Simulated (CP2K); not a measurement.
**B2HBrF2 (SMILES FB(F)BBr): GFN1-xTB**

Aim: the vertical singlet–triplet gap of B2HBrF2 at GFN1-xTB, from 2 runs. 

The results are computed with CP2K 2026.2.

2 further runs of the same task are left out: 2 set aside as unsound or not needed.

### 1 The system as given

B2HBrF2: 6 atoms, total charge 0, spin state singlet. As SMILES, `FB(F)BBr`. The coordinates come from a GFN2-xTB relaxation.

Bond lengths: F1–B2 1.324 Å, B2–F3 1.322 Å, B2–B4 1.694 Å, B4–Br5 1.854 Å, B4–H6 1.174 Å. Angles: F1–B2–F3 111.5°, F1–B2–B4 123.2°, F3–B2–B4 125.3°, B2–B4–Br5 122.1°, B2–B4–H6 122.4°, Br5–B4–H6 115.6°.

### 2 The energy at GFN1-xTB

File calc.inp:

```
&GLOBAL
    PROJECT_NAME calc
    RUN_TYPE ENERGY
    PRINT_LEVEL MEDIUM
&END GLOBAL

&FORCE_EVAL
    METHOD QS
    &DFT
        &QS
            METHOD XTB
            EPS_DEFAULT 1.0E-10
            &XTB
                GFN_TYPE 1
                CHECK_ATOMIC_CHARGES F
            &END XTB
        &END QS
        &POISSON
            PERIODIC NONE
            POISSON_SOLVER ANALYTIC
        &END POISSON
        &SCF
            SCF_GUESS ATOMIC
            EPS_SCF 1.0E-06
            MAX_SCF 50
            &OT
                MINIMIZER DIIS
                PRECONDITIONER FULL_ALL
            &END OT
            &OUTER_SCF
                EPS_SCF 1.0E-06
                MAX_SCF 5
            &END OUTER_SCF
        &END SCF
        &PRINT
            &MOMENTS
                PERIODIC F
                REFERENCE COM
                MAX_MOMENT 1
            &END MOMENTS
            &MO_CUBES
                NLUMO 1
                NHOMO -1
                WRITE_CUBE F
            &END MO_CUBES
            &HIRSHFELD OFF
            &END HIRSHFELD
        &END PRINT
    &END DFT
    &SUBSYS
        &CELL
            ABC 12.6 13.8 11.3
            PERIODIC NONE
        &END CELL
        &COORD
            UNIT bohr
            F      1.5671688    -3.3358201     0.7749389
            B     -0.1657101    -1.5473266     0.5432207
            F     -2.4135204    -2.3511028     1.2802894
            B      0.4816912     1.3866810    -0.5593022
            Br    -1.9922816     3.8483706    -0.8620364
            H      2.5226521     1.9991980    -1.1771104
        &END COORD
        &TOPOLOGY
            &CENTER_COORDINATES
            &END CENTER_COORDINATES
        &END TOPOLOGY
    &END SUBSYS
&END FORCE_EVAL
```

The run is started by

```console
OMP_NUM_THREADS=1 cp2k.psmp -i calc.inp -o calc.out
```

What it wrote:

```text
CP2K| version string:                                       CP2K version 2026.2
[...]
 GLOBAL| Method name                                                        CP2K
[...]
 GLOBAL| Run type                                                         ENERGY
[...]
                             - Atoms:                                          6
[...]
                             - Spherical basis functions:                     27
[...]
 Number of electrons:                                                         28
[...]
     1 OT DIIS     0.15E+00    0.0     0.10259731       -17.4826377396 -1.75E+01
[...]
    15 OT DIIS     0.15E+00    0.0     0.00000048       -17.6009293907 -3.66E-11
  *** SCF run converged in    15 steps ***
[...]
 TB_DIPOLE| Moment [Debye]          0.43006653       1.73283437      -0.66675158
 TB_DIPOLE| Derivative [a.u.]       0.00000000       0.00000000       0.00000000
[...]
 ENERGY| Total FORCE_EVAL ( QS ) energy [hartree]            -17.600929390674718
[...]
```

Run time: 1.4 s. Hardware: 1 thread of AMD EPYC 7R43 (Zen 3), shared host; peak memory 0.19 GiB.

### 3 The triplet, same level

File qs.inp:

```
&GLOBAL
  PROJECT qs
  RUN_TYPE ENERGY
  PRINT_LEVEL MEDIUM
&END GLOBAL

&FORCE_EVAL
  METHOD QS
  &DFT
    MULTIPLICITY 3
    UKS T
    &QS
      METHOD XTB
      EPS_DEFAULT 1.0E-10
      &XTB
        GFN_TYPE 1
        CHECK_ATOMIC_CHARGES F
      &END XTB
    &END QS
    &POISSON
      PERIODIC NONE
      POISSON_SOLVER ANALYTIC
    &END POISSON
    &SCF
      SCF_GUESS ATOMIC
      EPS_SCF 1.0E-06
      MAX_SCF 80
      ADDED_MOS 4
      &DIAGONALIZATION
        ALGORITHM STANDARD
      &END DIAGONALIZATION
      &MIXING
        METHOD BROYDEN_MIXING
        ALPHA 0.2
        NBUFFER 8
      &END MIXING
    &END SCF
    &PRINT
      &MOMENTS
        PERIODIC F
        REFERENCE COM
        MAX_MOMENT 1
      &END MOMENTS
      &MO ON
        ENERGIES T
        OCCUPATION_NUMBERS T
        NDIGITS 6
        &EACH
          QS_SCF 0
        &END EACH
        ADD_LAST NUMERIC
      &END MO
      &HIRSHFELD OFF
      &END HIRSHFELD
    &END PRINT
  &END DFT
  &SUBSYS
    &CELL
      ABC 12.6 13.8 11.3
      PERIODIC NONE
    &END CELL
    &COORD
      UNIT bohr
      F      1.5671688    -3.3358201     0.7749389
      B     -0.1657101    -1.5473266     0.5432207
      F     -2.4135204    -2.3511028     1.2802894
      B      0.4816912     1.3866810    -0.5593022
      Br    -1.9922816     3.8483706    -0.8620364
      H      2.5226521     1.9991980    -1.1771104
    &END COORD
    &TOPOLOGY
      &CENTER_COORDINATES
      &END CENTER_COORDINATES
    &END TOPOLOGY
  &END SUBSYS
&END FORCE_EVAL
```

The run is started by

```console
OMP_NUM_THREADS=1 cp2k.psmp qs.inp > qs.out
```

What it wrote:

```text
CP2K| version string:                                       CP2K version 2026.2
[...]
 GLOBAL| Method name                                                        CP2K
[...]
 GLOBAL| Run type                                                         ENERGY
[...]
                             - Atoms:                                          6
[...]
                             - Spherical basis functions:                     27
[...]
 Number of electrons:                                                         15
[...]
     1 NoMix/Diag. 0.20E+00    0.0     0.45535989       -17.3847891394 -1.74E+01
[...]
    58 Broy./Diag. 0.20E+00    0.0     0.00000002       -17.4900847343 -6.18E-07
  *** SCF run converged in    58 steps ***
[...]
 TB_DIPOLE| Moment [Debye]          0.50733286       2.05499606      -0.78770586
 TB_DIPOLE| Derivative [a.u.]       0.00000000       0.00000000       0.00000000
[...]
 ENERGY| Total FORCE_EVAL ( QS ) energy [hartree]            -17.490084734287130
[...]
```

Run time: 1.4 s. Hardware: 1 thread of AMD EPYC 7R43 (Zen 3), shared host; peak memory 0.19 GiB.

### 4 Outcome

At GFN1-xTB:

```
                                          quantity         value
                             singlet: total energy  -17.60093 Eh
singlet: dipole moment (from atomic charges alone)        1.91 D
                              singlet: HOMO energy     -11.95 eV
                        singlet: dispersion energy  -4.12 kJ/mol
                             triplet: total energy  -17.49008 Eh
triplet: dipole moment (from atomic charges alone)        2.26 D
       triplet: HOMO energy (highest over α and β)      -8.86 eV
                        triplet: dispersion energy  -4.12 kJ/mol
  vertical energy of the triplet above the singlet      3.016 eV
```

**Reading.** The method runs without spin polarisation, so open shells lack the exchange term that lowers high spin: such gaps come out too high and can have the wrong sign. At this shape the triplet lies 3.02 eV (291 kJ/mol) above the singlet. The dipole (singlet) comes from point charges on the atoms alone, without atomic dipoles, so it is partial. The dipole (triplet) comes from point charges on the atoms alone, without atomic dipoles, so it is partial.
